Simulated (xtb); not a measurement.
# GFN0-xTB run of CH5NOSeSi (SMILES N[SiH2]C(O)=[Se]), part 2 of 2

xtb 6.7.1.

## (3) The triplet at the same level

The input, struc.tmol:

```
$coord
      0.036528405989      2.172750406311      2.629138162669  n
     -1.576352841379      0.566161946938      0.341152257279  si
      0.967445289502     -1.373774200819     -1.347866055651  c
      0.012321014333     -3.265163284435     -2.657691924412  o
      4.275051822696     -0.759669902100     -1.323261821508  se
      1.894355953631      2.533895965988      2.396229417809  h
     -0.800299013779      3.526342332119      3.666200962603  h
     -3.324084945000     -1.220763076508      1.509796687270  h
     -2.799742637201      2.040242810452     -1.668836037918  h
      1.314795848470     -4.220022997947     -3.544861648140  h
$end
```

Command:

```console
$ xtb --gfn 0 --grad -c 0 --uhf 2 -- struc.tmol | tee struc.out
```

Log:

```text
* xtb version 6.7.1
   ID    Z sym.   atoms
    1    7 n      1
    2   14 si     2
    3    6 c      3
    4    8 o      4
    5   34 se     5
    6    1 h      6-10

           -------------------------------------------------
          |                Calculation Setup                |
           -------------------------------------------------

          program call               : xtb --gfn 0 --grad -c 0 --uhf 2 -- struc.tmol
          coordinate file            : struc.tmol
          omp threads                :                     1

           -------------------------------------------------
          |                 G F N 0 - x T B                 |
           -------------------------------------------------

      * Hamiltonian:
        H0-scaling (s, p, d)           2.000000    2.486800    2.270000
        zeta-weighting                 1.000000
      * Dispersion:
        s8                             2.850000
        a1                             0.800000
        a2                             4.600000
        s9                             0.000000
      * Repulsion:
        kExp                           1.500000
        rExp                           1.000000
      * Coulomb:
        alpha                          0.000000
        third order                    atomic
        anisotropic                    false
      * Polar bond correction:
        rad-shift                      0.053700
        strength                      -0.012900
        en-exp                         3.484700
        en-scale                       0.509700

          ...................................................
          :                      SETUP                      :
          :.................................................:
          :  # basis functions                  42          :
          :  # atomic orbitals                  40          :
          :  # shells                           22          :
          :  # electrons                        30          :
          :  electronic temp.          300.0000000     K    :
          :  accuracy                    1.0000000          :
          :  -> integral cutoff          0.2500000E+02      :
          :  -> integral neglect         0.1000000E-07      :
          ...................................................
  Checking positiv definite overlap ...  done.

         #    Occupation            Energy/Eh            Energy/eV
      -------------------------------------------------------------
         1        2.0000           -0.7651395             -20.8205
       ...           ...                  ...                  ...
        10        2.0000           -0.4803167             -13.0701
        11        2.0000           -0.4744334             -12.9100
        12        2.0000           -0.4520999             -12.3023
        13        2.0000           -0.4294588             -11.6862
        14        1.9995           -0.4123579             -11.2208
        15        1.0005           -0.3977481             -10.8233
        16        1.0000           -0.3084757              -8.3941 (HOMO)
        17                         -0.2297282              -6.2512 (LUMO)
        18                         -0.2090267              -5.6879
        19                         -0.1967748              -5.3545
        20                         -0.1828529              -4.9757
        21                         -0.1624638              -4.4209
       ...                                ...                  ...
        40                          0.8051225              21.9085
      -------------------------------------------------------------
                  HL-Gap            0.0787475 Eh            2.1428 eV
             Fermi-level            0.0000000 Eh            0.0000 eV

 EHT (total)                   0 d,  0 h,  0 min,  0.002 sec
 EHT setup                      ...        0 min,  0.000 sec (  2.001%)
 Coordination number            ...        0 min,  0.000 sec (  0.812%)
 EEQ model density              ...        0 min,  0.000 sec (  1.119%)
 D4 Dispersion                  ...        0 min,  0.000 sec (  3.815%)
 Integral evaluation            ...        0 min,  0.001 sec ( 26.787%)
 Cholesky factorization         ...        0 min,  0.000 sec (  1.824%)
 Zeroth order Hamiltonian       ...        0 min,  0.000 sec ( 14.291%)
 Gradient calculation           ...        0 min,  0.001 sec ( 43.829%)

         :::::::::::::::::::::::::::::::::::::::::::::::::::::
         ::                     SUMMARY                     ::
         :::::::::::::::::::::::::::::::::::::::::::::::::::::
         :: total energy             -16.057945887861 Eh    ::
         :: gradient norm              0.084581481245 Eh/a0 ::
         :: HOMO-LUMO gap              2.142828421611 eV    ::
         ::.................................................::
         :: H0 energy                -16.017808072001 Eh    ::
         :: repulsion energy           0.142196586689 Eh    ::
         :: electrostat energy        -0.168006372496 Eh    ::
         :: -> Gsolv                   0.000000000000 Eh    ::
         ::    -> Gsasa                0.000000000000 Eh    ::
         ::    -> Gshift               0.000000000000 Eh    ::
         :: dispersion energy         -0.002866614183 Eh    ::
         :: short-range corr.         -0.011461415870 Eh    ::
         :: add. restraining           0.000000000000 Eh    ::
         :: total charge              -0.000000000000 e     ::
         :::::::::::::::::::::::::::::::::::::::::::::::::::::

           -------------------------------------------------
          |                Property Printout                |
           -------------------------------------------------

    * Orbital Energies and Occupations

         #    Occupation            Energy/Eh            Energy/eV
      -------------------------------------------------------------
         1        2.0000           -0.7651395             -20.8205
       ...           ...                  ...                  ...
         4        2.0000           -0.6085062             -16.5583
         5        2.0000           -0.5738277             -15.6146
         6        2.0000           -0.5658992             -15.3989
         7        2.0000           -0.5252464             -14.2927
         8        2.0000           -0.5026224             -13.6771
         9        2.0000           -0.4852236             -13.2036
        10        2.0000           -0.4803167             -13.0701
        11        2.0000           -0.4744334             -12.9100
        12        2.0000           -0.4520999             -12.3023
        13        2.0000           -0.4294588             -11.6862
        14        1.9995           -0.4123579             -11.2208
        15        1.0005           -0.3977481             -10.8233
        16        1.0000           -0.3084757              -8.3941 (HOMO)
        17                         -0.2297282              -6.2512 (LUMO)
        18                         -0.2090267              -5.6879
        19                         -0.1967748              -5.3545
        20                         -0.1828529              -4.9757
        21                         -0.1624638              -4.4209
        22                         -0.1554287              -4.2294
        23                         -0.1127033              -3.0668
        24                         -0.0946119              -2.5745
        25                         -0.0891488              -2.4259
        26                         -0.0297368              -0.8092
        27                         -0.0139862              -0.3806
       ...                                ...                  ...
        40                          0.8051225              21.9085
      -------------------------------------------------------------
                  HL-Gap            0.0787475 Eh            2.1428 eV
             Fermi-level            0.0000000 Eh            0.0000 eV

     #   Z          covCN         q      C6AA      α(0)
     1   7          2.541    -1.314    70.150    12.537
     2  14          3.583     0.694   131.892    21.306
     3   6          2.706     0.175    25.608     8.256
     4   8          1.694    -0.532    23.391     6.543
     5  34          1.051    -0.242   233.304    26.780
     6   1          0.861     0.483     0.355     0.933
     7   1          0.861     0.465     0.378     0.963
     8   1          0.919    -0.021     3.461     2.909
     9   1          0.917    -0.051     4.109     3.171
    10   1          0.804     0.343     0.604     1.221

 Mol. C6AA /au·bohr⁶  :       2562.037175
 Mol. C8AA /au·bohr⁸  :     110904.643779
 Mol. α(0) /au        :         84.618983

Wiberg/Mayer (AO) data.
largest (>0.10) Wiberg bond orders for each atom

 ---------------------------------------------------------------------------
     #   Z sym  total        # sym  WBO       # sym  WBO       # sym  WBO
 ---------------------------------------------------------------------------
     1   7      3.038 --     2      1.092     7      0.955     6      0.952
     2  14      3.980 --     1      1.092     3      0.893     8      0.887
                             9      0.884     5      0.136
     3   6      3.591 --     5      1.427     4      1.246     2      0.893
     4   8      2.427 --     3      1.246    10      0.971     5      0.164
     5  34      1.770 --     3      1.427     4      0.164     2      0.136
     6   1      0.975 --     1      0.952
     7   1      0.972 --     1      0.955
     8   1      0.919 --     2      0.887
     9   1      0.921 --     2      0.884
    10   1      0.991 --     4      0.971
 ---------------------------------------------------------------------------

Topologies differ in total number of bonds
Writing topology from bond orders to xtbtopo.mol

 dipole moment from electron density (au)
     X       Y       Z
  -0.3138  -0.0141  -0.2952  total (Debye):    1.096

           -------------------------------------------------
          | TOTAL ENERGY              -16.057945887861 Eh   |
          | GRADIENT NORM               0.084581481245 Eh/α |
          | HOMO-LUMO GAP               2.142828421611 eV   |
           -------------------------------------------------

------------------------------------------------------------------------
------------------------------------------------------------------------
 total:
 * wall-time:     0 d,  0 h,  0 min,  0.011 sec
 *  cpu-time:     0 d,  0 h,  0 min,  0.011 sec
 * ratio c/w:     1.000 speedup
 SCF:
 * wall-time:     0 d,  0 h,  0 min,  0.003 sec
 *  cpu-time:     0 d,  0 h,  0 min,  0.003 sec
 * ratio c/w:     0.999 speedup
```

Standard error:

```text
normal termination of xtb
```

Run time: 0.026 s. Hardware: 1 thread of Arm Neoverse V1, shared host.

## (4) Outcome

This closing draws on all 2 parts.

Level: GFN0-xTB.

| quantity | value |
| --- | --- |
| singlet: total energy | -16.14722 Eh |
| singlet: dipole moment | 6.46 D |
| singlet: HOMO energy | -10.82 eV |
| singlet: LUMO energy | -8.39 eV |
| singlet: HOMO–LUMO gap | 2.43 eV |
| singlet: dispersion energy | -7.53 kJ/mol |
| singlet: largest force on an atom | 3.188 eV/Å |
| singlet: mean polarisability (D4 model) | 84.6 bohr³ |
| triplet: total energy | -16.05795 Eh |
| triplet: dipole moment | 1.10 D |
| triplet: HOMO energy (partly filled) | -8.39 eV |
| triplet: LUMO energy | -6.25 eV |
| triplet: dispersion energy | -7.53 kJ/mol |
| triplet: largest force on an atom | 2.560 eV/Å |
| triplet: mean polarisability (D4 model) | 84.6 bohr³ |
| vertical energy of the triplet above the singlet | 2.429 eV |

What this shows: The method runs without spin polarisation, so open shells lack the exchange term that lowers high spin: such gaps come out too high and can have the wrong sign. The largest force (singlet) is 3.19 eV/Å: the shape isn't a stationary point for this species at this level. At this shape the triplet lies 2.43 eV (56 kcal/mol) above the singlet.
